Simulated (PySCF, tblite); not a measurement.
# C6H6BBrO2: geometry, infrared bands and NMR shifts

Wanted: the infrared bands and NMR shifts of C6H6BBrO2 (`CB(Br)c1occc1C=O`), by calculation.

Programs: tblite 0.8.0 and PySCF 2.14.0, with density-fitted response routines of our own. Each step states its level of theory. These are calculated values for one molecule in the gas phase, unless marked as measured. Atoms count from 0, in the outputs and in this text.

### 1 Starting geometry

16 atoms, charge 0, multiplicity 1; geometry from: force field or distance geometry start.

Bonds of the start (Å): C0–B1 1.61, B1–Br2 2.04, B1–C3 1.57, C3–O4 1.32, O4–C5 1.34, C5–C6 1.37, C6–C7 1.38, C7–C8 1.49, C8–O9 1.28, C7–C3 1.37, C0–H10 1.12, C0–H11 1.09, C0–H12 1.11, C5–H13 1.09, C6–H14 1.09, C8–H15 1.05.

### 2 Relaxing the molecule with GFN2-xTB

The job: settings as JSON, then the geometry in Å.

```
{"job": {"kind": "relax", "xc": "GFN2-xTB", "basis": "xTB"}, "charge": 0, "multiplicity": 1}
C      2.572400    -0.428500    -0.624200
B      1.331800    -0.725100     0.354500
Br     1.929000    -1.057100     2.274800
C      0.093000     0.227500     0.192700
O      0.145500     1.544500     0.170100
C     -1.085100     2.040200     0.013900
C     -1.984300     1.002600    -0.048200
C     -1.222600    -0.143700     0.077900
C     -1.752300    -1.531600     0.064900
O     -3.020800    -1.682900    -0.059900
H      2.732700     0.674500    -0.563400
H      2.274400    -0.765000    -1.618100
H      3.468100    -0.945100    -0.214200
H     -1.271900     3.114800    -0.042700
H     -3.067500     1.073700    -0.158700
H     -1.150000    -2.389800     0.169200
```

On the command line:

```
$ OMP_NUM_THREADS=1 python probes_run.py task.json out
```

One launch serves the whole session: the jobs run in the order shown.

Output:

```text
step      E/eV     max force
  0    -797.58349    5.765
  1    -798.01039    5.516
  2    -798.27281    2.004
  3    -798.42894    1.337
  4    -798.52741    0.868
  5    -798.55356    0.611
  6    -798.58372    0.489
  7    -798.59521    0.431
  8    -798.61196    0.451
  9    -798.62434    0.336
 10    -798.63584    0.363
 11    -798.64338    0.325
 12    -798.65053    0.351
 13    -798.65715    0.239
 14    -798.66214    0.167
 15    -798.66609    0.160
 16    -798.67008    0.196
 17    -798.67472    0.188
 18    -798.68041    0.231
 19    -798.68673    0.197
 20    -798.69298    0.216
 21    -798.69958    0.213
 22    -798.70775    0.258
 23    -798.71761    0.292
 24    -798.72751    0.242
 25    -798.73534    0.200
 26    -798.74074    0.150
 27    -798.74590    0.164
 28    -798.75140    0.162
 29    -798.75495    0.151
 30    -798.75683    0.112
 31    -798.75835    0.094
 32    -798.75973    0.076
 33    -798.76102    0.082
 34    -798.76244    0.093
 35    -798.76353    0.069
 36    -798.76451    0.073
 37    -798.76554    0.080
 38    -798.76679    0.097
 39    -798.76828    0.109
 40    -798.77004    0.117
 41    -798.77192    0.119
 42    -798.77377    0.107
 43    -798.77580    0.136
 44    -798.77867    0.162
 45    -798.78326    0.202
 46    -798.79043    0.266
 47    -798.80026    0.256
 48    -798.81096    0.303
 49    -798.82026    0.258
 50    -798.82638    0.186
 51    -798.82618    0.367
 52    -798.83155    0.199
 53    -798.83362    0.169
 54    -798.83869    0.156
 55    -798.84827    0.281
 56    -798.85656    0.328
 57    -798.86681    0.171
 58    -798.86958    0.109
 59    -798.87179    0.098
 60    -798.87319    0.081
 61    -798.87369    0.225
 62    -798.87569    0.140
 63    -798.87748    0.087
 64    -798.87940    0.140
 65    -798.88124    0.145
 66    -798.88273    0.115
 67    -798.88365    0.061
 68    -798.88439    0.050
 69    -798.88512    0.060
 70    -798.88572    0.063
 71    -798.88619    0.067
 72    -798.88661    0.059
 73    -798.88707    0.044
 74    -798.88759    0.051
 75    -798.88815    0.052
 76    -798.88877    0.060
 77    -798.88959    0.077
 78    -798.89078    0.093
 79    -798.89242    0.107
 80    -798.89420    0.109
 81    -798.89584    0.104
 82    -798.89695    0.114
 83    -798.89792    0.092
 84    -798.89861    0.056
 85    -798.89917    0.057
 86    -798.89947    0.051
 87    -798.89971    0.032
 88    -798.89991    0.030
 89    -798.90010    0.023
 90    -798.90025    0.024
 91    -798.90035    0.029
 92    -798.90044    0.027
 93    -798.90052    0.025
 94    -798.90060    0.026
 95    -798.90067    0.022
 96    -798.90075    0.023
 97    -798.90084    0.021
 98    -798.90094    0.027
 99    -798.90105    0.033
100    -798.90116    0.035
101    -798.90125    0.023
102    -798.90131    0.021
103    -798.90135    0.019
104    -798.90137    0.011
105    -798.90138    0.005
```

Step by step: (not every step is listed)

| step | energy from step 0 (eV) | largest force (eV/Å) |
| --- | --- | --- |
| 0 | 0.0000 | 5.7649 |
| 1 | -0.4269 | 5.5159 |
| 2 | -0.6893 | 2.0044 |
| 3 | -0.8455 | 1.3367 |
| 4 | -0.9439 | 0.8678 |
| 5 | -0.9701 | 0.6107 |
| 6 | -1.0002 | 0.4892 |
| 7 | -1.0117 | 0.4313 |
| 8 | -1.0285 | 0.4507 |
| 17 | -1.0912 | 0.1884 |
| 26 | -1.1572 | 0.1497 |
| 35 | -1.1800 | 0.0691 |
| 44 | -1.1952 | 0.1619 |
| 53 | -1.2501 | 0.1694 |
| 62 | -1.2922 | 0.1395 |
| 71 | -1.3027 | 0.0666 |
| 80 | -1.3107 | 0.1092 |
| 89 | -1.3166 | 0.0230 |
| 98 | -1.3175 | 0.0269 |
| 100 | -1.3177 | 0.0354 |
| 101 | -1.3178 | 0.0227 |
| 102 | -1.3178 | 0.0214 |
| 103 | -1.3179 | 0.0188 |
| 104 | -1.3179 | 0.0114 |
| 105 | -1.3179 | 0.0051 |

Distances of close pairs at the start and the end, largest changes first:

| bond | before (Å) | after (Å) | change (Å) |
| --- | --- | --- | --- |
| B1–Br2 | 2.038 | 1.880 | -0.159 |
| C8–O9 | 1.284 | 1.205 | -0.079 |
| C8–H15 | 1.054 | 1.102 | +0.048 |
| C3–O4 | 1.318 | 1.360 | +0.042 |
| C6–C7 | 1.382 | 1.419 | +0.037 |
| C0–B1 | 1.608 | 1.575 | -0.033 |
| B1–C3 | 1.571 | 1.540 | -0.031 |
| C0–H10 | 1.116 | 1.087 | -0.029 |

The next job starts from the end point, and lists it.

### 3 Vibrational analysis with GFN2-xTB

The job: settings as JSON, then the geometry in Å.

```
{"job": {"kind": "ir", "xc": "GFN2-xTB", "basis": "xTB"}, "charge": 0, "multiplicity": 1}
C      2.734399    -0.055283    -0.308132
B      1.358790    -0.746601     0.021775
Br     1.357159    -2.580829     0.432176
C      0.050091     0.063847    -0.020593
O      0.165002     1.371746    -0.374320
C     -1.045381     1.929078    -0.372141
C     -1.996701     1.021968    -0.019279
C     -1.305644    -0.195044     0.213956
C     -1.974119    -1.428994     0.625532
O     -3.168651    -1.523061     0.753090
H      2.678170     1.029460    -0.350020
H      3.101587    -0.395225    -1.279312
H      3.510850    -0.329185     0.407101
H     -1.108904     2.966740    -0.637359
H     -3.052346     1.168250     0.075160
H     -1.311899    -2.287922     0.820955
```

Output:

```text
mode    cm-1     km/mol
  1      25.3      1.16
  2      48.7      0.49
  3      75.1     11.45
  4     116.6      1.29
  5     131.6      0.11
  6     188.5      3.54
  7     231.0      0.89
  8     233.9      0.19
  9     274.2      6.60
 10     388.5     27.81
 11     422.7      5.42
 12     540.6     14.16
 13     597.6      1.80
 14     653.6      0.91
 15     698.6     14.30
 16     781.5     34.23
 17     801.6     13.51
 18     827.6     76.36
 19     847.5      5.46
 20     870.5     20.68
 21     917.9      0.93
 22     984.8     77.83
 23    1024.1     80.91
 24    1046.1     62.39
 25    1077.0      0.04
 26    1167.5      0.98
 27    1215.3    277.03
 28    1231.9      5.38
 29    1357.2     72.94
 30    1393.8     82.98
 31    1396.5     38.13
 32    1445.5    141.13
 33    1471.6      3.57
 34    1477.2      1.74
 35    1530.9     17.67
 36    1733.3    340.15
 37    2842.0     70.79
 38    2977.9      9.67
 39    3009.0     26.67
 40    3050.1      6.68
 41    3162.9      2.10
 42    3201.3      1.37
```

The strongest bands and the atoms that carry them (share of the mass-weighted mode):

| cm⁻¹ | km/mol | atoms |
| --- | --- | --- |
| 828 | 76.4 | H11 35 %, H12 19 %, B1 17 %, C0 17 % |
| 985 | 77.8 | B1 21 %, C6 14 %, H12 14 %, C0 13 % |
| 1024 | 80.9 | B1 35 %, H13 16 %, C0 13 %, H10 12 % |
| 1215 | 277.0 | C3 43 %, B1 22 %, C7 16 % |
| 1357 | 72.9 | H15 38 %, C3 18 %, C7 13 %, C6 11 % |
| 1394 | 83.0 | H11 20 %, H15 20 %, H12 19 %, H10 12 % |
| 1446 | 141.1 | C7 33 %, C5 25 %, C3 15 %, C6 14 % |
| 1733 | 340.1 | C8 59 %, O9 40 % |

### 4 Shielding tensors: PBE0/pcSseg-1

Settings changed since step 3:

```diff
@@ -1,2 +1,2 @@
-{"job": {"kind": "ir", "xc": "GFN2-xTB", "basis": "xTB"}, "charge": 0, "multiplicity": 1}
+{"job": {"kind": "nmr", "xc": "PBE0", "basis": "pcSseg-1"}, "charge": 0, "multiplicity": 1}
 C      2.734399    -0.055283    -0.308132
```

Method: GIAO PBE0/pcSseg-1 NMR shielding, non-relativistic, gas phase.

Output:

```text
coarse grid: 68784 points
cycle   1  E = -2980.4844769985  dE =  6.915e-01  |g| = 1.097e+00  |ddm| = 4.024e+00
cycle   2  E = -2980.0523534568  dE =  4.321e-01  |g| = 1.737e+00  |ddm| = 3.111e+00
cycle   3  E = -2980.6149670642  dE = -5.626e-01  |g| = 3.997e-01  |ddm| = 2.705e+00
cycle   4  E = -2980.6425224404  dE = -2.756e-02  |g| = 1.187e-01  |ddm| = 4.184e-01
cycle   5  E = -2980.6449811624  dE = -2.459e-03  |g| = 4.267e-02  |ddm| = 1.271e-01
cycle   6  E = -2980.6453244758  dE = -3.433e-04  |g| = 1.558e-02  |ddm| = 4.258e-02
cycle   7  E = -2980.6453809892  dE = -5.651e-05  |g| = 4.361e-03  |ddm| = 1.769e-02
cycle   8  E = -2980.6453849272  dE = -3.938e-06  |g| = 1.568e-03  |ddm| = 4.728e-03
final grid: 146184 points
cycle   9  E = -2980.6453947477  dE =  1.358e-06  |g| = 2.936e-03  |ddm| = 5.409e-03
cycle  10  E = -2980.6453888263  dE =  5.921e-06  |g| = 5.953e-03  |ddm| = 8.688e-03
cycle  11  E = -2980.6453967054  dE = -7.879e-06  |g| = 4.587e-04  |ddm| = 5.915e-03
cycle  12  E = -2980.6453967519  dE = -4.656e-08  |g| = 5.632e-05  |ddm| = 3.816e-04
cycle  13  E = -2980.6453967527  dE = -7.353e-10  |g| = 1.342e-05  |ddm| = 5.735e-05
converged SCF energy = -2980.6453967527

GIAO shielding tensors (ppm)
atom      isotropic    diamagn.    paramagn.     s11        s22        s33       span
  0 C      172.059     251.897     -79.838    149.423    176.958    189.795     40.371
  1 B       36.864     189.373    -152.509    -20.146     28.562    102.174    122.320
  2 Br    2221.730    3125.288    -903.558   1648.974   2262.395   2753.822   1104.848
  3 C       17.352     253.651    -236.299    -68.910     15.532    105.435    174.346
  4 O        5.313     398.525    -393.213   -155.526    -61.298    232.762    388.288
  5 C       32.019     251.903    -219.883    -51.717     39.822    107.953    159.670
  6 C       66.626     253.034    -186.409    -21.491     58.557    162.811    184.302
  7 C       38.486     262.550    -224.064    -29.069     13.307    131.220    160.288
  8 C       -6.440     243.180    -249.620    -95.881    -25.407    101.969    197.850
  9 O     -370.770     395.735    -766.506  -1067.043   -434.555    389.287   1456.330
 10 H       29.532      31.297      -1.766     23.720     29.175     35.700     11.980
 11 H       30.534      28.220       2.313     26.169     29.094     36.338     10.170
 12 H       30.443      28.090       2.353     25.508     30.246     35.575     10.067
 13 H       23.850      29.653      -5.802     20.585     25.163     25.803      5.218
 14 H       24.173      32.841      -8.668     21.224     25.226     26.069      4.846
 15 H       20.165      28.898      -8.733     13.970     19.840     26.685     12.715
```

Wall time 2.3 min (1 thread of AMD EPYC, shared host); peak memory 1 GiB.

The references, computed at this level on geometries of the same kind, shield at (ppm): 1H TMS 31.72, 13C TMS 186.9, 17O H2O 336.1, 11B BF3·OEt2 100.1, 79Br HBr 2622. Their shielding less the atom's gives the shift. The references are single molecules in the gas phase, so shifts against H2O, NH3, PH3, H3PO4 or CFCl3 are not on the usual liquid scales and can be off by tens of ppm. Atoms listed in one row are averaged.

| atoms | environment | σ (ppm) | δ (ppm) | δ scaled to CDCl3 |
| --- | --- | --- | --- | --- |
| C8 | aldehyde carbonyl carbon | -6.4 | 193.4 | 186.8 |
| C3 | substituted aromatic carbon next to the ring oxygen | 17.4 | 169.6 | 163.6 |
| C5 | aromatic CH next to the ring oxygen | 32.0 | 154.9 | 149.3 |
| C7 | substituted aromatic carbon | 38.5 | 148.4 | 143.0 |
| C6 | aromatic CH | 66.6 | 120.3 | 115.5 |
| C0 | methyl carbon bonded to B | 172.1 | 14.9 | 12.6 |
| H15 | hydrogen on an aldehyde carbonyl carbon | 20.16 | 11.55 | 11.00 |
| H13 | hydrogen on an aromatic CH next to the ring oxygen | 23.85 | 7.87 | 7.52 |
| H14 | hydrogen on an aromatic CH | 24.17 | 7.54 | 7.22 |
| H10, H11, H12 | hydrogen on a methyl carbon bonded to B | 30.17 | 1.55 | 1.56 |
| B1 | boron bonded to 2 C, Br | 36.9 | 63.2 | – |
| Br2 | bromine bonded to B | 2222 | 400 | – |
| O9 | aldehyde oxygen | -370.8 | 706.8 | – |
| O4 | aromatic ring oxygen | 5.3 | 330.8 | – |

The scaled column applies a straight-line fit of computed shieldings to shifts measured in CDCl3, with any fitted terms for Cl, Br or S neighbours (root-mean-square error 0.16 ppm for H, 1.9 ppm for C).

Charges from the same density, by scheme (e):

| atoms | Mulliken | IAO | Hirshfeld | ESP fit |
| --- | --- | --- | --- | --- |
| C0 | -0.50 | -0.57 | -0.20 | -0.38 |
| B1 | 0.50 | 0.13 | 0.14 | 0.07 |
| Br2 | -0.23 | 0.00 | -0.01 | -0.08 |
| C3 | 0.10 | 0.04 | -0.02 | 0.27 |
| O4 | -0.37 | -0.20 | -0.03 | -0.09 |
| C5 | 0.21 | 0.04 | 0.04 | -0.17 |
| C6 | -0.08 | -0.20 | -0.07 | -0.07 |
| C7 | -0.35 | -0.07 | -0.03 | -0.28 |
| C8 | 0.37 | 0.25 | 0.11 | 0.47 |
| O9 | -0.35 | -0.39 | -0.22 | -0.43 |

Mayer bond orders: C0–B1 1.06, B1–Br2 1.07, B1–C3 1.04, C3–O4 0.97, O4–C5 1.12, C5–C6 1.55, C6–C7 1.30, C7–C8 1.02, C8–O9 1.99, C7–C3 1.38.

Ring of atoms C3, O4, C5, C6, C7: NICS(0) -10.7, NICS(1) -10.3, NICS(1)zz -24.7 ppm (means of both faces).

The fields below are evaluated on a grid from the run's orbitals.

Frontier orbitals at PBE0/pcSseg-1, with the share of their density that lies nearest to each atom:

| orbital | energy (eV) | lies on |
| --- | --- | --- |
| HOMO | -7.57 | O9 56 %; H15 12 %; Br2 11 % |
| LUMO | -2.66 | B1 27 %; C3, C7, C8 about 11 % each; O9 11 % |

ELF in a plane through or near 14 of the atoms.

Ten even steps from '0' (0.00) to '9' (1.00):
```
0000000000000000000000000000
0000000000000000000000000000
0000000011111000000000000000
0000000456666400110000000000
0000004786368603981035300000
0000005882547708995278620000
0000001672327406982757840000
0000000026884000543678840000
0000134354406534698237630000
0000367378139348626100000000
0000146627446116588578500000
0000015996004871247399960000
0000017997058557387699930000
0000005991068864724114200000
0000000110023117997000000000
0000000000000029999300000000
0000000000000018998100000000
0000000000000000110000000000
0000000000000000000000000000
0000000000000000000000000000
```
The map spans 12.1 Å across and 11.1 Å up, centred on the molecule. Atoms in the plane (x, y in Å): C0 (-2.7, -0.2), B1 (-1.4, 0.7), Br2 (-1.5, 2.5), C3 (0.0, -0.1), O4 (-0.1, -1.4), C5 (1.2, -1.9), C6 (2.1, -0.9), C7 (1.3, 0.3), C8 (1.9, 1.6), O9 (3.1, 1.8), H10 (-2.6, -1.2), H13 (1.3, -3.0), H14 (3.1, -0.9), H15 (1.2, 2.5).

On the surface of density 0.002 e/bohr³ the electrostatic potential runs from -1.57 V near O9 to 1.47 V near H13.

### 5 Summary of results

| quantity | value |
| --- | --- |
| strongest single infrared mode (GFN2-xTB) | 1733 cm⁻¹, 340 km/mol |
| zero-point energy (GFN2-xTB) | 67.9 kcal/mol |
| 13C shifts against TMS (PBE0/pcSseg-1) | 193.4, 169.6, 154.9, 148.4, 120.3, 14.9 ppm |
| 1H shifts against TMS (PBE0/pcSseg-1, means over atoms taken as alike) | 11.55, 7.87, 7.54, 1.55 ppm |
| 11B shifts against BF3·OEt2 (PBE0/pcSseg-1) | 63.2 ppm |
| 79Br shifts against HBr (PBE0/pcSseg-1) | 400 ppm |
| 17O shifts against H2O (PBE0/pcSseg-1) | 706.8, 330.8 ppm |
| surface potential, least and greatest | -1.57 V and 1.47 V |

**Reading.** The optimisation took 105 steps and gained 1.318 eV; among the close pairs (by a distance rule), B1–Br2 changed most, from 2.038 to 1.880 Å. All 42 modes are real, so the xTB geometry is a minimum. The strongest single mode, at 1733 cm⁻¹, moves mainly C8 and O9. GFN2-xTB is a fitted tight-binding method: band positions and strengths are rough. Its intensities can rank the bands wrongly. C8 (aldehyde carbonyl carbon) lies farthest downfield among carbon, at 193.4 ppm; low-lying n→π* states of the double bond to the heteroatom give a large paramagnetic term (-250 ppm). The most deshielded hydrogen is H15 (hydrogen on an aldehyde carbonyl carbon), at 11.55 ppm: the C=O anisotropy and electron withdrawal place aldehyde protons far downfield. At PBE0/pcSseg-1: Shielding is most anisotropic at O9 (span 1456 ppm, paramagnetic term -767 ppm). NICS(1)zz of -25 ppm above the planar ring from C3 marks a diatropic (aromatic) ring current. By nearest atom (PBE0/pcSseg-1), the HOMO sits on O9 56 %; H15 12 % and the LUMO on B1 27 %; C3, C7, C8 about 11 % each. Spin-orbit coupling is left out, which matters for shieldings and couplings at and beside the heavy atoms.
